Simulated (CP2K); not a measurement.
**GeSi2H7 (SMILES [SiH2][SiH2][GeH3]), step by step**

Aim: a geometry optimisation (AM1), then the harmonic vibrations of GeSi2H7. 

The calculation is run with CP2K 2026.2.

## 1. The system as given

GeSi2H7: 10 atoms, total charge 0, spin state doublet. As SMILES, `[SiH2][SiH2][GeH3]`. Geometry: a GFN2-xTB relaxation, a rough one for these elements and not checked as a minimum. This is one conformer, not always the lowest. The run starts from this shape.

Bond lengths: Si1–Si2 2.280 Å, Si2–Ge3 2.336 Å, Si1–H4 1.467 Å, Si1–H5 1.467 Å, Si2–H6 1.472 Å, Si2–H7 1.476 Å, Ge3–H8 1.502 Å, Ge3–H9 1.503 Å, Ge3–H10 1.504 Å. Some angles: Si1–Si2–Ge3 109.9°, Si1–Si2–H6 107.9°, Si1–Si2–H7 119.8°, Ge3–Si2–H6 107.8°, Ge3–Si2–H7 106.8°, Si2–Si1–H4 120.2°, Si2–Si1–H5 120.7°, Si2–Ge3–H8 117.3°, Si2–Ge3–H9 114.9°, Si2–Ge3–H10 115.5°.

## 2. A geometry optimisation at AM1 (run 1)

Input file qs.inp:

```
&GLOBAL
   PROJECT_NAME qs
   RUN_TYPE GEO_OPT
   PRINT_LEVEL LOW
&END GLOBAL

&FORCE_EVAL
   METHOD QS
   &DFT
      MULTIPLICITY 2
      LSD T
      &QS
         METHOD AM1
         EPS_DEFAULT 1.0E-10
         &SE
            &COULOMB
               CUTOFF [angstrom] 50
               RC_RANGE [angstrom] 0
            &END COULOMB
            &EXCHANGE
               CUTOFF [angstrom] 50
               RC_RANGE [angstrom] 0
            &END EXCHANGE
         &END SE
      &END QS
      # cluster boundary conditions
      &POISSON
         PERIODIC NONE
         POISSON_SOLVER ANALYTIC
      &END POISSON
      &SCF
         SCF_GUESS ATOMIC
         EPS_SCF 1.0E-07
         MAX_SCF 80
         ADDED_MOS 2
         &DIAGONALIZATION
            ALGORITHM STANDARD
         &END DIAGONALIZATION
         &MIXING
            METHOD DIRECT_P_MIXING
            ALPHA 0.4
         &END MIXING
      &END SCF
      # extra output
      &PRINT
         &MOMENTS
            PERIODIC F
            REFERENCE COM
            MAX_MOMENT 1
         &END MOMENTS
         &MULLIKEN OFF
         &END MULLIKEN
         &HIRSHFELD OFF
         &END HIRSHFELD
      &END PRINT
   &END DFT
   # structure
   &SUBSYS
      # box in angstrom
      &CELL
         ABC 15.3 14.4 13.7
         PERIODIC NONE
      &END CELL
      &COORD
         SCALED T
         Si   0.37812712   0.55304236   0.42239745
         Si   0.52439118   0.56889583   0.44950255
         Ge   0.57677810   0.44070833   0.53613102
         H    0.34364739   0.46756181   0.37864051
         H    0.32759052   0.62876597   0.37837409
         H    0.53741209   0.65184583   0.51053467
         H    0.58418464   0.58305556   0.36626460
         H    0.67240948   0.43958194   0.56103102
         H    0.53436373   0.42530417   0.63373540
         H    0.56437288   0.34815417   0.48716679
      &END COORD
   &END SUBSYS
&END FORCE_EVAL

# ionic moves
&MOTION
   &GEO_OPT
      OPTIMIZER LBFGS
      MAX_ITER 100
      MAX_FORCE 1.0E-04
      RMS_FORCE 6.7E-05
   &END GEO_OPT
   # extra output
   &PRINT
      &TRAJECTORY
         &EACH
            GEO_OPT 1
         &END EACH
      &END TRAJECTORY
      &FORCES ON
         &EACH
            GEO_OPT 1
         &END EACH
      &END FORCES
      &RESTART OFF
      &END RESTART
      &RESTART_HISTORY OFF
      &END RESTART_HISTORY
   &END PRINT
&END MOTION
```

Launch:

```
$ OMP_NUM_THREADS=1 cp2k.psmp qs.inp > qs.out
```

What it wrote:

```text
CP2K| version string:                                       CP2K version 2026.2
[...]
 GLOBAL| Method name                                                        CP2K
[...]
 GLOBAL| Run type                                                        GEO_OPT
[...]
                             - Atoms:                                         10
[...]
                             - Spherical basis functions:                     19
[...]
 Number of electrons:                                                         10
[...]
     1 P_Mix/Diag. 0.40E+00    0.0     0.42559925        -9.3739727759 -9.37E+00
[...]
  *** SCF run converged in    36 steps ***
[...]
 ENERGY| Total FORCE_EVAL ( QS ) energy [hartree]            -12.611507642995761
[...]
 OPT| Step number                                                              1
[...]
 OPT| Total energy [hartree]                                      -12.6155230388
[...]
 OPT| Step number                                                             81
[...]
 OPT| Total energy [hartree]                                      -12.6201680541
[...]
 OPT| Step number                                                             82
[...]
 OPT| Total energy [hartree]                                      -12.6201682950
[...]
 ***                    GEOMETRY OPTIMIZATION COMPLETED                      ***
[...]
    18 DIIS/Diag.  0.81E-07    0.0     0.00000009       -12.6201682950 -4.69E-13
  *** SCF run converged in    18 steps ***
  Core-core repulsion energy [eV]:                            734.65875733117423
  Core Hamiltonian energy [eV]:                              -485.33583046624676
  Two-electron integral energy [eV]:                        -1185.47034134988667
  Electronic energy [eV]:                                   -1078.07100114119021
  Total energy [eV]:                                         -343.41224381001592
  Atomic reference energy [eV]:                               345.58400545465383
  Heat of formation [kcal/mol]:                                50.08201725364587
[...]
 SE_DIPOLE| Moment [Debye]          0.10781540      -0.59484766       0.44774733
 SE_DIPOLE| Derivative [a.u.]       0.00000000       0.00000000       0.00000000
 ENERGY| Total FORCE_EVAL ( QS ) energy [hartree]            -12.620168295015777
[...]
```

Run time: 8.4 s. Hardware: 1 thread of Arm Neoverse N1, shared host; peak memory 0.14 GiB.

Steps, from the record of the run:

```
step  energy from the first frame kept (eV)  largest force (eV/Å)
   1                                 0.0000                0.5106
   5                                -0.0858                0.2002
   9                                -0.1046                0.1270
  13                                -0.1083                0.0344
  17                                -0.1096                0.0307
  21                                -0.1105                0.0221
  25                                -0.1112                0.0400
  29                                -0.1119                0.0221
  33                                -0.1130                0.0250
  37                                -0.1136                0.0256
  41                                -0.1146                0.0247
  45                                -0.1162                0.0488
  49                                -0.1185                0.0649
  53                                -0.1206                0.0452
  57                                -0.1231                0.0799
  61                                -0.1246                0.0594
  65                                -0.1254                0.0305
  69                                -0.1259                0.0164
  73                                -0.1262                0.0113
  77                                -0.1263                0.0293
  81                                -0.1264                0.0090
  83                                -0.1264                0.0031
```

After the run. Bond lengths: Si1–Si2 2.398 Å, Si2–Ge3 2.356 Å, Si1–H4 1.458 Å, Si1–H5 1.458 Å, Si2–H6 1.461 Å, Si2–H7 1.461 Å, Ge3–H8 1.547 Å, Ge3–H9 1.548 Å, Ge3–H10 1.548 Å. Some angles: Si1–Si2–Ge3 99.1°, Si1–Si2–H6 112.6°, Si1–Si2–H7 112.8°, Ge3–Si2–H6 109.8°, Ge3–Si2–H7 109.9°, Si2–Si1–H4 114.7°, Si2–Si1–H5 114.6°, Si2–Ge3–H8 109.1°, Si2–Ge3–H9 109.9°, Si2–Ge3–H10 110.1°.

## 3. The harmonic vibrations at AM1 (run 2)

Input file cp2k_ase.py:

```python
import numpy as np
from ase import Atoms
from ase.calculators.cp2k import CP2K
from ase.vibrations import Vibrations
from ase.thermochemistry import IdealGasThermo

atoms = Atoms(['Si', 'Si', 'Ge', 'H', 'H', 'H', 'H', 'H', 'H', 'H'],
              positions=[(5.847208, 7.662540, 5.718602),
                         (8.171240, 8.163263, 6.035234),
                         (8.748065, 6.375012, 7.456371),
                         (5.494206, 7.238612, 4.368814),
                         (4.931755, 8.640026, 6.295263),
                         (8.382503, 9.432312, 6.727096),
                         (8.941263, 8.083414, 4.796551),
                         (10.236895, 6.505131, 7.856100),
                         (7.873866, 6.413601, 8.732991),
                         (8.535138, 5.025678, 6.728739)])
atoms.set_cell([15.3, 14.4, 14.4])
atoms.center()
cp2k_input = """
&FORCE_EVAL
  METHOD QS
  &DFT
    MULTIPLICITY 2
    UKS T
    &QS
      METHOD AM1
      EPS_DEFAULT 1.0E-10
      &SE
        &COULOMB
          CUTOFF [angstrom] 50
          RC_RANGE [angstrom] 0
        &END COULOMB
        &EXCHANGE
          CUTOFF [angstrom] 50
          RC_RANGE [angstrom] 0
        &END EXCHANGE
      &END SE
    &END QS
    &POISSON
      PERIODIC NONE
      POISSON_SOLVER ANALYTIC
    &END POISSON
    &SCF
      SCF_GUESS ATOMIC
      EPS_SCF 1.0E-08
      MAX_SCF 80
      ADDED_MOS 2
      &DIAGONALIZATION
        ALGORITHM STANDARD
      &END DIAGONALIZATION
      &MIXING
        METHOD DIRECT_P_MIXING
        ALPHA 0.4
      &END MIXING
    &END SCF
    &PRINT
      &MOMENTS
        PERIODIC F
        REFERENCE COM
        MAX_MOMENT 1
      &END MOMENTS
      &MULLIKEN OFF
      &END MULLIKEN
      &HIRSHFELD OFF
      &END HIRSHFELD
    &END PRINT
  &END DFT
  &SUBSYS
  &END SUBSYS
&END FORCE_EVAL
"""
calculator = CP2K(command="cp2k.psmp -s", label="gas", inp=cp2k_input, basis_set=None, basis_set_file=None, potential_file=None, pseudo_potential=None, xc=None, cutoff=None, max_scf=None, charge=None, uks=False,
            force_eval_method=None, print_level="LOW", poisson_solver=None, stress_tensor=False)
atoms.calc = calculator
energy = atoms.get_potential_energy()
print(f"energy {energy:.6f} eV")
vib = Vibrations(atoms, delta=0.02)
vib.run()
vib.summary()
modes = vib.get_energies()[-24:]
thermo = IdealGasThermo(vib_energies=modes, potentialenergy=energy, atoms=atoms, geometry="nonlinear", symmetrynumber=1, spin=0.5, ignore_imag_modes=True)
thermo.get_gibbs_energy(temperature=298.15, pressure=101325.0)
```

Launch:

```
$ OMP_NUM_THREADS=1 python cp2k_ase.py
```

What it wrote:

```text
Program received signal SIGABRT: Process abort signal.

Backtrace for this error:
#0  0x494a1f43f957 in ???
#1  0x494a3fcf4cac in __pthread_kill_implementation
#2  0x494a3fc9bfb7 in raise
#3  0x494a3fc85d37 in abort
#4  0x494a1fb12d83 in ???
#5  0x494a1fb14297 in ???
#6  0x494a209e99ab in ???
#7  0x494a209f3c7b in ???
#8  0x494a2086555b in ???
#9  0x494a1f6f4d13 in ???
#10  0x494a1f4ea0cf in ???
#11  0x494a1f4e5f43 in ???
#12  0x494a1fdcdfeb in ???
#13  0x494a1f4e0dc7 in ???
#14  0x494a1f4def13 in ???
#15  0x494a3fc86573 in __libc_start_call_main
#16  0x494a3fc86657 in __libc_start_main_impl
#17  0x494a1f4df06f in ???
#18  0xffffffffffffffff in ???
Aborted
AssertionError
<dir> RuntimeWarning: CP2K-shell not ready, sending SIGTERM.
```

gas.out:

```text
CP2K| version string:                                       CP2K version 2026.2
 CP2K| Input file name                                                   gas.inp

 GLOBAL| Basis set file name                                           BASIS_SET
 GLOBAL| Potential file name                                           POTENTIAL
 GLOBAL| Coordinate file name                                      __STD_INPUT__
 GLOBAL| Method name                                                        CP2K
 GLOBAL| Project name                                                        gas
 GLOBAL| Run type                                                   ENERGY_FORCE
 GLOBAL| FFT library                                                       FFTW3
 GLOBAL| Diagonalization library                                       ScaLAPACK
 GLOBAL| Global print level                                                  LOW
 GLOBAL| Total number of message passing processes                             1
 GLOBAL| Number of threads for this process                                    1
 GLOBAL| CPU model name                                                  UNKNOWN

 GENERATE|  Preliminary Number of Bonds generated:                             0
 GENERATE|  Achieved consistency in connectivity generation.

 *** WARNING in qs_kind_types.F:2264 :: Information provided in the input ***
 *** file regarding BASIS for KIND <Si> will be ignored!                  ***

 *** WARNING in qs_kind_types.F:2264 :: Information provided in the input ***
 *** file regarding BASIS for KIND <Ge> will be ignored!                  ***

 *** WARNING in qs_kind_types.F:2264 :: Information provided in the input ***
 *** file regarding BASIS for KIND <H> will be ignored!                   ***

                                   2008 - 2015

[... 59 lines left out ...]
  Step     Update method      Time    Convergence         Total energy    Change
[... 71 lines left out ...]
    71 DIIS/Diag.  0.12E-07    0.0     0.00000002       -12.6201682949  0.00E+00
    72 DIIS/Diag.  0.12E-07    0.0     0.00000002       -12.6201682949 -1.42E-14
    73 DIIS/Diag.  0.11E-07    0.0     0.00000002       -12.6201682949  1.07E-14
    74 DIIS/Diag.  0.10E-07    0.0     0.00000001       -12.6201682949 -1.78E-14
    75 DIIS/Diag.  0.98E-08    0.0     0.00000001       -12.6201682949 -3.55E-15
    76 DIIS/Diag.  0.93E-08    0.0     0.00000001       -12.6201682949  0.00E+00
    77 DIIS/Diag.  0.88E-08    0.0     0.00000001       -12.6201682949 -1.78E-14
    78 DIIS/Diag.  0.83E-08    0.0     0.00000001       -12.6201682949  2.84E-14
    79 DIIS/Diag.  0.79E-08    0.0     0.00000001       -12.6201682949 -2.13E-14
    80 DIIS/Diag.  0.74E-08    0.0     0.00000001       -12.6201682949  1.07E-14

  Leaving inner SCF loop after reaching    80 steps.

  Core-core repulsion energy [eV]:                            734.65874788724739
  Core Hamiltonian energy [eV]:                              -485.33592596266647
  Two-electron integral energy [eV]:                        -1185.47013146431095
  Electronic energy [eV]:                                   -1078.07099169482194

  Total energy [eV]:                                         -343.41224380757461

  Atomic reference energy [eV]:                               345.58400545465383
  Heat of formation [kcal/mol]:                                50.08201730994393

 *******************************************************************************
 *   ___                                                                       *
 *  /   \                                                                      *
 * [ABORT]                                                                     *
 *  \___/     SCF run NOT converged. To continue the calculation regardless,   *
 *    |             please set the keyword IGNORE_CONVERGENCE_FAILURE.         *
 *  O/|                                                                        *
 * /| |                                                                        *
 * / \                                                            qs_scf.F:702 *
 *******************************************************************************

 ===== Routine Calling Stack =====

            4 scf_env_do_scf
            3 qs_energies
            2 qs_forces
            1 CP2K
```

It took 2 s on 1 thread of Arm Neoverse N1, shared host; peak memory 0.14 GiB.

The run stopped without converging.

## 4. Results

| quantity | value |
| --- | --- |
| run 1, AM1: total energy at the end | -12.62017 Eh |
| run 1, AM1: dipole moment | 0.75 D |
| run 1, AM1: heat of formation | 50.1 kcal/mol |
| run 2, AM1 | no result (not converged) |

What this shows: The optimisation (run 1, AM1) took 82 steps. 1 of the 2 runs did not end normally.
